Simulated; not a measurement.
# Se: a trial structure relaxed, part 2 of 2

Aim: relax a trial structure of Se and see where it ends.

DFT PBE, scalar-relativistic, plane waves, PAW.

## 4. Full relaxation

The end of the coarse run is made exact in the group found at a tolerance of 0.06 Å and reduced to its primitive cell.

input.yaml

```yaml
crystal:
  lattice:
    - [-2.6364224497, 2.6364224497, 4.4698763283]
    - [2.6364224497, -2.6364224497, 4.4698763283]
    - [2.6364224497, 2.6364224497, -4.4698763283]
  atoms:
    - { symbol: Se, position: [0.875, 0.125, 0.75] }
    - { symbol: Se, position: [0.375, 0.125, 0.25] }
    - { symbol: Se, position: [0.875, 0.125, 0.25] }
    - { symbol: Se, position: [0.875, 0.625, 0.75] }
basis:
  ecutwfc: 420
kpoints:
  mp_grid: { grid: [12, 12, 12] }
hamiltonian:
  xc: pbe
scf:
  occupations: { method: gaussian, width: 0.1 }
output:
  forces: true
  stress: true
  eigenvalues: true
relax:
  adjacent_minimum: "off"
  f_tol: 0.01
  max_steps: 80
  cell: { stress_tol: 0.05 }
```

On the command line:

```console
> dft run input.yaml --threads 1 --pin off --max-ram 2560MiB --backend cpu --events-out ev --progress --plain --runs-dir out
```

The program printed:

```text
Warning: RAYON_NUM_THREADS=1 ignored (pool sized by the plan → 1); use --threads N
Engine: dft, aarch64-unknown-linux-gnu
Pseudopotentials: kind: paw
Pseudopotential: Se, paw, valence charge 16, recommended cutoff 420 eV (normal), Se.paw
Functional definition: PBE
  parameter kappa = 0.804
  parameter beta = 0.06672455060314922
  exchange = pbe_x(kappa = kappa, mu = beta*pi^2/3)
  correlation = pbe_c(beta = beta)
Crystal: 4 atoms, lattice volume = 124.275 Å³
Basis set: ecut = 420 eV, 2431 PW (Γ), exchange–correlation on 80×80×80 points (8 copies of the dense FFT grid, shifted against one another)
Bands: 39, of which v1, the nominal top of the filled ones, is band 32 counted from 1 (31 counted from 0)
Symmetry: 16 space group operations
Space group: I41/amd (ITA 141), of the structure as read, at distance tolerance 5.0e-5 Å
k-points: 163 of 1728
Non-local potential: Se, projectors of the file, l = 0: 2, l = 1: 2, l = 2: 3, l = 3: 1
PAW form: soft (Blöchl's): semilocal exchange-correlation on the pseudo side does not see the compensation charge
PAW one-centre angular grid: Se, 590 points (default); XC on 64 Gauss nodes
Initial density: superposition of atomic densities (neutral atoms: chi_scale 0, normalization atom), corrected by the library's trained network
Initial wavefunctions: pseudopotential atomic-orbital guess
Functional: x = pbe(κ = 0.804, μ = 0.2195149727645171), c = pbe(β = 0.06672455060314922)
SCF iter   1: F=—  HF=-21874.934105 eV  |F-HF|=—  |Δ(HF+E_count)|=         —  Δρ=2.16e-3  dr2=5.46e-3  ethr=1.77e-3  ⟨swp⟩=8.6  Hψ=26126  notcnv=0  defer=7
preconditioner: auto → LDOS  [metal: Δε(μ)=0.019 eV  Ē_g=10.005 eV  σ=0.100 eV  W_gap=0.11  n_scr=34 (ndim 8)  ℏωp=16.3 eV  f_vac=0.261  D(μ)=2.05/eV (n_scr^D=14)  β→1.0]
SCF iter   2: F=—  HF=-21874.934307 eV  |F-HF|=—  |Δ(HF+E_count)|=   2.03e-4  Δρ=6.68e-4  dr2=5.56e-4  ethr=8.52e-6  ⟨swp⟩=2.0  Hψ=9689  notcnv=0  defer=18
SCF iter   3: F=—  HF=-21874.934118 eV  |F-HF|=—  |Δ(HF+E_count)|=   1.89e-4  Δρ=7.67e-5  dr2=5.71e-6  ethr=8.69e-7  ⟨swp⟩=2.2  Hψ=9264  notcnv=0  defer=18
SCF iter   4: F=—  HF=-21874.934130 eV  |F-HF|=—  |Δ(HF+E_count)|=   1.18e-5  Δρ=1.93e-5  dr2=4.11e-7  ethr=8.92e-9  ⟨swp⟩=2.0  Hψ=11303  notcnv=0  defer=18
iter 5 did not close the SCF: its close was put off for the readings that it lacked (scf_convergence_deferred on its scf_iter line)
SCF iter   5: F=-21874.934130 eV  HF=-21874.934130 eV  |F-HF|=1.79e-8  |Δ(HF+E_count)|=   5.93e-7  Δρ=4.05e-6  dr2=1.91e-8  ethr=6.42e-10  ⟨swp⟩=2.0  Hψ=11294  notcnv=0  defer=18
SCF iter   6: F=-21874.934130 eV  HF=-21874.934130 eV  |F-HF|=2.37e-9  |Δ(HF+E_count)|=   2.59e-8  Δρ=1.08e-6  dr2=8.51e-10  ethr=2.99e-11  ⟨swp⟩=6.8  Hψ=27491  notcnv=0
SCF 1 converged in 6 iterations: F = -21874.934130 eV  dr2 = 8.51e-10
relax step   1: F+E_penalty+E_count = -21874.93412960 eV  Δ(F+E_penalty+E_count) = +0.000e0 eV  max|allowed force component| = 1.775e-29 eV/Å  Δτ_max = 0.0000 Å  P = +0.370 GPa  Ω = 124.275 Å³  (6 SCF iters, dr2 threshold 1.00e-7 eV, accepted)
Crystal: 4 atoms, lattice volume = 123.589 Å³
Basis set: ecut = 420 eV, 2415 PW (Γ), exchange–correlation on 80×80×80 points (8 copies of the dense FFT grid, shifted against one another)
Initial density: handed on by an earlier stage of this run
Initial wavefunctions: those handed on with the density
iter 1 solved again at ethr=4.31e-6 eV; its pass at ethr=3.10e-3 eV (dr2=2.76e-3 eV) is discarded
SCF iter   1: F=—  HF=-21875.058189 eV  |F-HF|=—  |Δ(HF+E_count)|=         —  Δρ=1.86e-3  dr2=3.25e-3  ethr=4.31e-6  ⟨swp⟩=2.0  Hψ=42079  notcnv=0
preconditioner: auto → LDOS  [metal: Δε(μ)=0.012 eV  Ē_g=10.003 eV  σ=0.100 eV  W_gap=0.07  n_scr=26 (ndim 8)  ℏωp=16.4 eV  f_vac=0.266  D(μ)=2.24/eV (n_scr^D=14)  β→1.0]
SCF iter   2: F=—  HF=-21875.057627 eV  |F-HF|=—  |Δ(HF+E_count)|=   5.63e-4  Δρ=4.61e-4  dr2=2.22e-4  ethr=4.31e-6  ⟨swp⟩=2.0  Hψ=8315  notcnv=0
SCF iter   3: F=—  HF=-21875.057569 eV  |F-HF|=—  |Δ(HF+E_count)|=   5.72e-5  Δρ=5.10e-5  dr2=2.18e-6  ethr=3.47e-7  ⟨swp⟩=2.0  Hψ=8308  notcnv=0
SCF iter   4: F=—  HF=-21875.057572 eV  |F-HF|=—  |Δ(HF+E_count)|=   2.24e-6  Δρ=9.83e-6  dr2=1.34e-7  ethr=6.25e-10  ⟨swp⟩=7.7  Hψ=34258  notcnv=0
SCF iter   5: F=-21875.057571 eV  HF=-21875.057571 eV  |F-HF|=2.23e-8  |Δ(HF+E_count)|=   3.26e-7  Δρ=3.85e-6  dr2=7.92e-9  ethr=2.10e-10  ⟨swp⟩=5.6  Hψ=25570  notcnv=0
SCF 2 converged in 5 iterations: F = -21875.057571 eV  dr2 = 7.92e-9
relax step   2: F+E_penalty+E_count = -21875.05757123 eV  Δ(F+E_penalty+E_count) = -1.234e-1 eV  max|allowed force component| = 3.313e-29 eV/Å  Δτ_max = 0.0000 Å  P = +0.307 GPa  Ω = 123.589 Å³  energy of the carried Pulay correction = +2.013e-5 eV  (5 SCF iters, dr2 threshold 4.00e-7 eV, accepted)
Crystal: 4 atoms, lattice volume = 124.351 Å³
Basis set: ecut = 420 eV, 2423 PW (Γ), exchange–correlation on 80×80×80 points (8 copies of the dense FFT grid, shifted against one another)
iter 1 solved again at ethr=3.34e-7 eV; its pass at ethr=3.10e-3 eV (dr2=2.14e-4 eV) is discarded
SCF iter   1: F=—  HF=-21875.063808 eV  |F-HF|=—  |Δ(HF+E_count)|=         —  Δρ=4.90e-4  dr2=2.45e-4  ethr=3.34e-7  ⟨swp⟩=3.0  Hψ=41432  notcnv=0
preconditioner: auto → LDOS  [metal: Δε(μ)=0.015 eV  Ē_g=9.972 eV  σ=0.100 eV  W_gap=0.09  n_scr=26 (ndim 8)  ℏωp=16.3 eV  f_vac=0.270  D(μ)=2.55/eV (n_scr^D=14)  β→1.0]
SCF iter   2: F=—  HF=-21875.063762 eV  |F-HF|=—  |Δ(HF+E_count)|=   4.59e-5  Δρ=1.33e-4  dr2=1.80e-5  ethr=3.34e-7  ⟨swp⟩=2.0  Hψ=8319  notcnv=0
SCF iter   3: F=—  HF=-21875.063756 eV  |F-HF|=—  |Δ(HF+E_count)|=   6.55e-6  Δρ=1.58e-5  dr2=3.13e-7  ethr=6.25e-10  ⟨swp⟩=5.9  Hψ=39302  notcnv=0
SCF iter   4: F=-21875.063755 eV  HF=-21875.063755 eV  |F-HF|=5.74e-8  |Δ(HF+E_count)|=   8.31e-7  Δρ=7.07e-6  dr2=3.90e-8  ethr=4.89e-10  ⟨swp⟩=6.0  Hψ=31611  notcnv=0
SCF 3 converged in 4 iterations: F = -21875.063755 eV  dr2 = 3.90e-8
relax step   3: F+E_penalty+E_count = -21875.06375484 eV  Δ(F+E_penalty+E_count) = -6.184e-3 eV  max|allowed force component| = 2.840e-29 eV/Å  Δτ_max = 0.0000 Å  P = +0.005 GPa  Ω = 124.351 Å³  energy of the carried Pulay correction = -1.707e-5 eV  (4 SCF iters, dr2 threshold 4.00e-7 eV, accepted)
Crystal: 4 atoms, lattice volume = 124.300 Å³
iter 1 solved again at ethr=1.08e-8 eV; its pass at ethr=3.10e-3 eV (dr2=6.92e-6 eV) is discarded
SCF iter   1: F=—  HF=-21875.063863 eV  |F-HF|=—  |Δ(HF+E_count)|=         —  Δρ=8.15e-5  dr2=6.41e-6  ethr=1.08e-8  ⟨swp⟩=4.0  Hψ=38070  notcnv=0
preconditioner: auto → LDOS  [metal: Δε(μ)=0.014 eV  Ē_g=9.974 eV  σ=0.100 eV  W_gap=0.08  n_scr=26 (ndim 8)  ℏωp=16.3 eV  f_vac=0.270  D(μ)=2.61/eV (n_scr^D=14)  β→1.0]
SCF iter   2: F=—  HF=-21875.063865 eV  |F-HF|=—  |Δ(HF+E_count)|=   2.44e-6  Δρ=2.09e-5  dr2=4.11e-7  ethr=1.00e-8  ⟨swp⟩=2.0  Hψ=8300  notcnv=0
SCF iter   3: F=-21875.063865 eV  HF=-21875.063865 eV  |F-HF|=3.19e-9  |Δ(HF+E_count)|=   7.55e-8  Δρ=2.64e-6  dr2=8.25e-9  ethr=3.49e-11  ⟨swp⟩=5.1  Hψ=34512  notcnv=0
SCF 4 converged in 3 iterations: F = -21875.063865 eV  dr2 = 8.25e-9
relax step   4: F+E_penalty+E_count = -21875.06386538 eV  Δ(F+E_penalty+E_count) = -1.105e-4 eV  max|allowed force component| = 1.775e-29 eV/Å  Δτ_max = 0.0000 Å  P = +0.026 GPa  Ω = 124.300 Å³  energy of the carried Pulay correction = -1.520e-5 eV  (3 SCF iters, dr2 threshold 2.24e-8 eV, accepted)
Initial wavefunctions: pseudopotential atomic-orbital guess (no wavefunctions were taken with the density)
iter 1 solved again at ethr=1.32e-7 eV; its pass at ethr=3.10e-3 eV (dr2=8.46e-5 eV) is discarded
SCF iter   1: F=—  HF=-21875.047101 eV  |F-HF|=—  |Δ(HF+E_count)|=         —  Δρ=6.59e-4  dr2=2.63e-5  ethr=1.32e-7  ⟨swp⟩=3.0  Hψ=42318  notcnv=0
preconditioner: auto → LDOS  [metal: Δε(μ)=0.014 eV  Ē_g=9.951 eV  σ=0.100 eV  W_gap=0.08  n_scr=26 (ndim 8)  ℏωp=16.3 eV  f_vac=0.269  D(μ)=2.61/eV (n_scr^D=14)  β→1.0]
SCF iter   2: F=—  HF=-21875.063797 eV  |F-HF|=—  |Δ(HF+E_count)|=   1.67e-2  Δρ=6.08e-5  dr2=1.32e-5  ethr=4.10e-8  ⟨swp⟩=3.0  Hψ=10673  notcnv=0
SCF iter   3: F=—  HF=-21875.063687 eV  |F-HF|=—  |Δ(HF+E_count)|=   1.10e-4  Δρ=4.78e-5  dr2=2.54e-6  ethr=2.06e-8  ⟨swp⟩=2.0  Hψ=7671  notcnv=0
SCF iter   4: F=—  HF=-21875.063830 eV  |F-HF|=—  |Δ(HF+E_count)|=   1.43e-4  Δρ=7.14e-6  dr2=1.15e-7  ethr=3.96e-9  ⟨swp⟩=2.4  Hψ=8403  notcnv=0
SCF iter   5: F=—  HF=-21875.063831 eV  |F-HF|=—  |Δ(HF+E_count)|=   4.24e-7  Δρ=2.38e-6  dr2=1.74e-8  ethr=1.79e-10  ⟨swp⟩=2.1  Hψ=11001  notcnv=0
SCF iter   6: F=—  HF=-21875.063831 eV  |F-HF|=—  |Δ(HF+E_count)|=   6.11e-8  Δρ=3.64e-7  dr2=3.18e-10  ethr=2.71e-11  ⟨swp⟩=2.2  Hψ=8333  notcnv=0
SCF iter   7: F=-21875.063831 eV  HF=-21875.063831 eV  |F-HF|=1.46e-11  |Δ(HF+E_count)|=   2.59e-9  Δρ=6.85e-8  dr2=1.61e-11  ethr=1.00e-12  ⟨swp⟩=6.2  Hψ=27091  notcnv=0
SCF 5 converged in 7 iterations: F = -21875.063831 eV  dr2 = 1.61e-11
relax step   5: F+E_penalty+E_count = -21875.06383057 eV  Δ(F+E_penalty+E_count) = +3.481e-5 eV  max|allowed force component| = 3.964e-29 eV/Å  Δτ_max = 0.0000 Å  P = +0.025 GPa  Ω = 124.300 Å³  stress off target by 2.58e-2 GPa  SCF on the basis re-selected at this cell (its energy is not comparable with the rows above)  (7 SCF iters)
basis re-selected at this cell: Δ(F+E_penalty+E_count) = +3.481e-5 eV, ΔP = -0.001 GPa vs the last step (what re-selecting the basis moved, of the pressure what is left beyond the Pulay correction that the steps carried, after the strain that the cell walked since its last selection, with what the two solves' SCF thresholds leave and, on support functions, any second-order correction that the steps lacked; it is no measure of the basis error at this ecutwfc). This SCF's stress stands 2.58e-2 GPa from its target on what of the cell is left free (relax.cell.stress_tol is 5.00e-2 GPa) and its largest allowed force component is 3.96e-29 eV/Å (relax.f_tol is 1.00e-2 eV/Å): within both
SCF converged after 7 iterations
Free energy (F): -21875.063831 eV
Harris-Foulkes:  -21875.063831 eV  (|F-HF|=1.46e-11)
Internal energy: -21875.050778 eV  (E = F + TS)
E sigma→0 (E₀):  -21875.057304 eV
Entropy (-TS):   -0.013052 eV (-3.263 meV/atom)
Fermi energy:    5.533858 eV
--- Per-component energies (eV) ---
  E_band       = -1731.306801
  E_kinetic    = 465.478434
  E_local      = -11706.375838  (includes V_loc(G=0)·N_el)
  E_nonlocal   = -2376.260891
  E_hartree    = 5702.784647
  E_xc         = -413.187699
  E_vxc        = -387.688279  (∫ρ·V_xc dr)
  E_paw        = -7648.859642  (= ΣΔE_a)
  E_vpaw       = 867.973155  (= ΣTr[D̂ρ^β])
  E_aug_tail   = -0.002359  (compensation charges beyond the density's cutoff)
  E_ewald      = -5898.627430
  E_smearing   = -0.013052  (= −TS)
  E_closure    = 0.000000  (closes the sum)
  Σ components = -21875.063831   (vs F -21875.063831, Δ=0.00e0)
--- Forces (eV/Å), atoms counted from 1 ---
  atom   1  Se    -0.00000000    -0.00000000     0.00000000
  atom   2  Se    -0.00000000     0.00000000    -0.00000000
  atom   3  Se     0.00000000     0.00000000     0.00000000
  atom   4  Se     0.00000000     0.00000000     0.00000000
  max |Σ_I F_I| component: 5.29e-29 eV/Å
--- Stress (GPa, compression-positive) ---
        0.024770       0.000000       0.000000
        0.000000       0.024770       0.000000
       -0.000000      -0.000000       0.025774
  P = ⅓ Tr σ = 0.0251 GPa (0.251 kbar)
--- Band table (eV; the first three rows and the last of 163) ---
  k-point 0: bands = ["-42.8829", "-42.8726", "-42.8569", "-42.8569", "-42.8563", "-42.8421", "-42.8302", "-42.8302", "-42.8119", "-42.8064", "-42.8064", "-42.7941", "-42.7185", "-42.7184", "-42.7184", "-42.7176", "-42.7153", "-42.7112", "-42.7110", "-42.7110", "-10.1898", "-6.6807", "-6.0041", "-6.0041", "-2.3351", "0.4859", "0.9968", "0.9968", "1.9878", "2.9688", "7.4905", "7.6429", "7.6429", "8.3046", "8.3507", "9.3225", "9.3225", "10.6964", "11.4137"]
  k-point 1: bands = ["-42.8824", "-42.8721", "-42.8573", "-42.8569", "-42.8558", "-42.8420", "-42.8306", "-42.8305", "-42.8119", "-42.8066", "-42.8063", "-42.7944", "-42.7184", "-42.7184", "-42.7183", "-42.7177", "-42.7152", "-42.7113", "-42.7111", "-42.7111", "-10.1482", "-6.6839", "-6.1831", "-6.0365", "-2.1134", "0.5992", "0.9784", "1.0757", "2.0360", "2.9491", "7.3464", "7.4361", "7.6009", "8.2063", "8.4866", "8.9988", "9.0654", "10.8061", "11.3848"]
  k-point 2: bands = ["-42.8810", "-42.8707", "-42.8584", "-42.8570", "-42.8544", "-42.8418", "-42.8317", "-42.8314", "-42.8117", "-42.8071", "-42.8061", "-42.7952", "-42.7184", "-42.7181", "-42.7179", "-42.7177", "-42.7151", "-42.7116", "-42.7115", "-42.7114", "-10.0236", "-6.6906", "-6.6204", "-6.1244", "-1.5559", "0.9286", "0.9311", "1.3091", "2.1710", "2.9166", "6.8480", "6.9009", "7.3831", "8.0892", "8.1130", "8.5387", "8.9738", "11.1187", "11.3804"]
  k-point 162: bands = ["-42.8763", "-42.8763", "-42.8559", "-42.8559", "-42.8506", "-42.8506", "-42.8268", "-42.8268", "-42.8107", "-42.8107", "-42.8027", "-42.8027", "-42.7180", "-42.7180", "-42.7169", "-42.7169", "-42.7148", "-42.7148", "-42.7115", "-42.7115", "-8.9276", "-8.9276", "-6.1679", "-6.1679", "0.1284", "0.1284", "3.2762", "3.2762", "3.2997", "3.2997", "4.0107", "4.0107", "4.6458", "4.6458", "9.1913", "9.1913", "11.7106", "11.7106", "13.5420"]
--- Relaxed structure (4 steps of the walk, 4 accepted, 1 SCFs on fresh bases) ---
  F+E_penalty+E_count = -21875.06383057 eV   max|allowed force component| = 3.964e-29 eV/Å   (the final SCF, on the basis selected at the relaxed cell)
  cell:  # Å, volume = 124.2997 Å³
    - [-2.7191080610072262, 2.7191080610072262, 4.202979493366171]
    - [2.7191080610072262, -2.7191080610072262, 4.202979493366171]
    - [2.7191080610072262, 2.7191080610072262, -4.202979493366171]
  atoms:
    - { symbol: Se, position: [0.875, 0.12499999999999999, 0.75] }
    - { symbol: Se, position: [0.37500000000000006, 0.12499999999999996, 0.25000000000000006] }
    - { symbol: Se, position: [0.875, 0.12499999999999994, 0.24999999999999994] }
    - { symbol: Se, position: [0.8750000000000001, 0.625, 0.7500000000000001] }
```

Wall time 2.8 min (1 thread of Arm Neoverse V2, shared host); peak memory 0.76 GiB.

The steps of the relaxation:

```
step  E - E(step 1) (eV/cell)  largest force component (eV/Å)  pressure (GPa)  volume (Å³)
   1                   0.0000                          0.0000            0.37       124.28
   2                  -0.1234                          0.0000            0.31       123.59
   3                  -0.1296                          0.0000            0.00       124.35
   4                  -0.1297                          0.0000            0.03       124.30
   5                  -0.1297                          0.0000            0.03       124.30
```

Step 1 is the start. Step 5 repeats the geometry before it on a plane-wave basis chosen anew for that cell, so its energy need not be comparable with the rows above.

Lengths and angles in the start's conventional setting:

|  | before | after | change |
| --- | --- | --- | --- |
| a (Å) | 5.273 | 5.438 | +3.1 % |
| b (Å) | 5.273 | 5.438 | +3.1 % |
| c (Å) | 8.940 | 8.406 | -6.0 % |
| volume (Å³/atom) | 31.07 | 31.07 | 0.0 % |
| shortest distance (Å) | 2.636 | 2.719 | +3.1 % |
| space group (0.01 Å) | I4_1/amd | I4_1/amd | same |

The run keeps the 16 symmetry operations of the start, so it could not have lowered the symmetry.

## 5. A run with other settings

input.yaml

```yaml
crystal:
  lattice:
    - [-2.719108061, 2.719108061, 4.2029794934]
    - [2.719108061, -2.719108061, 4.2029794934]
    - [2.719108061, 2.719108061, -4.2029794934]
  atoms:
    - { symbol: Se, position: [0.875, 0.125, 0.75] }
    - { symbol: Se, position: [0.375, 0.125, 0.25] }
    - { symbol: Se, position: [0.875, 0.125, 0.25] }
    - { symbol: Se, position: [0.875, 0.625, 0.75] }
basis:
  ecutwfc: 420
  ecutrho_ratio: 2
kpoints:
  mp_grid: { grid: [12, 12, 12] }
hamiltonian:
  xc: pbe
scf:
  occupations: { method: gaussian, width: 0.1 }
  max_iter: 60
output:
  forces: true
  eigenvalues: true
  stress: true
```

On the command line:

```console
> dft run input.yaml --threads 1 --pin off --max-ram 2560MiB --backend cpu --events-out ev --progress --plain --runs-dir out
```

The program printed, shortened:

```text
Warning: basis.ecutrho_ratio = 2 (ecutrho = 840 eV) is below the records' recommended 1680 eV
settings of this run that can trade accuracy for cost: basis.ecutrho_ratio < 4. Do not mix this run's numbers with those of runs without the same settings; the input reference describes each key
Warning: RAYON_NUM_THREADS=1 ignored (pool sized by the plan → 1); use --threads N
[...]
Pseudopotentials: kind: paw
Pseudopotential: Se, paw, valence charge 16, recommended cutoff 420 eV (normal), Se.paw
Functional definition: PBE
[...]
Crystal: 4 atoms, lattice volume = 124.300 Å³
Basis set: ecut = 420 eV, 2423 PW (Γ), exchange–correlation on 72×72×72 points (8 copies of the dense FFT grid, shifted against one another)
Bands: 39, of which v1, the nominal top of the filled ones, is band 32 counted from 1 (31 counted from 0)
Symmetry: 16 space group operations
Space group: I41/amd (ITA 141), of the structure as read, at distance tolerance 5.0e-5 Å
k-points: 163 of 1728
[...]
SCF iter   6: F=-21875.080809 eV  HF=-21875.080809 eV  |F-HF|=3.29e-9  |Δ(HF+E_count)|=    0.00e0  Δρ=1.23e-6  dr2=1.26e-9  ethr=2.44e-11  ⟨swp⟩=6.9  Hψ=27667  notcnv=0
[...]
SCF converged after 6 iterations
Free energy (F): -21875.080809 eV
[...]
E sigma→0 (E₀):  -21875.074283 eV
Entropy (-TS):   -0.013052 eV (-3.263 meV/atom)
Fermi energy:    5.533864 eV
[...]
--- Forces (eV/Å), atoms counted from 1 ---
  atom   1  Se     0.00000000    -0.00000000     0.00000000
  atom   2  Se     0.00000000    -0.00000000     0.00000000
  atom   3  Se     0.00000000     0.00000000     0.00000000
  atom   4  Se     0.00000000     0.00000000     0.00000000
[...]
--- Stress (GPa, compression-positive) ---
        0.201227       0.000000       0.000000
        0.000000       0.201227       0.000000
        0.000000       0.000000       0.191457
  P = ⅓ Tr σ = 0.1980 GPa (1.980 kbar)
--- Band table (eV; the first three rows and the last of 163) ---
[...]
settings of this run that can trade accuracy for cost: basis.ecutrho_ratio < 4. Do not mix this run's numbers with those of runs without the same settings; the input reference describes each key
```

Run time: 52 s. Hardware: 1 thread of Arm Neoverse V2, shared host; peak memory 0.8 GiB.

## 6. A look at that input

This run ends as converged, with warnings (cutoff below recommended). Its log warns: «basis.ecutrho_ratio = 2 (ecutrho = 840 eV) is below the records' recommended 1680 eV»

In the input, basis.ecutrho_ratio is 2. The density cutoff must be at least four times the energy cutoff of the waves.

The way back: delete basis.ecutrho_ratio (the default then holds).

| run | ending | energy change | pressure (GPa) | gap (eV) | force (eV/Å) | cycles | time |
| --- | --- | --- | --- | --- | --- | --- | --- |
| step 4 | converged | 0 | 0.0 | 0.00 | 0.00 | - | 2.8 min |
| altered | converged | -4.2 meV/atom | 0.2 | 0.00 | 0.00 | 6 | 52 s |

Changing the numerical grids moves the energy by -4.2 meV/atom. The log warns that the cutoff is under what these potentials recommend, so the shift holds truncation error.

## 7. Outcome

What follows sums up all 2 parts. Changes of volume or cell count from the first structure of part 1.

| quantity | value |
| --- | --- |
| symmetry at the end (tolerance 0.05 Å) | space group I4_1/amd (No. 141) |
| conventional cell | a = 5.438 Å, b = 5.438 Å, c = 8.406 Å, α = 90.00°, β = 90.00°, γ = 90.00° |
| volume | 31.07 Å³/atom |
| energy over the standard state | +0.31 eV/atom |
| gap on the mesh | none (metal) |

In words: The symmetry goes from space group Imma (No. 74) to space group I4_1/amd (No. 141), and the volume per atom grows by 72.9 % from the first guess. It lies above the element's standard state, so it is metastable at best. No finished test with a distortion of lower symmetry is shown, so the end may be a saddle point. The final runs have no spin polarisation, so no magnetic state was tried and one may lie lower.
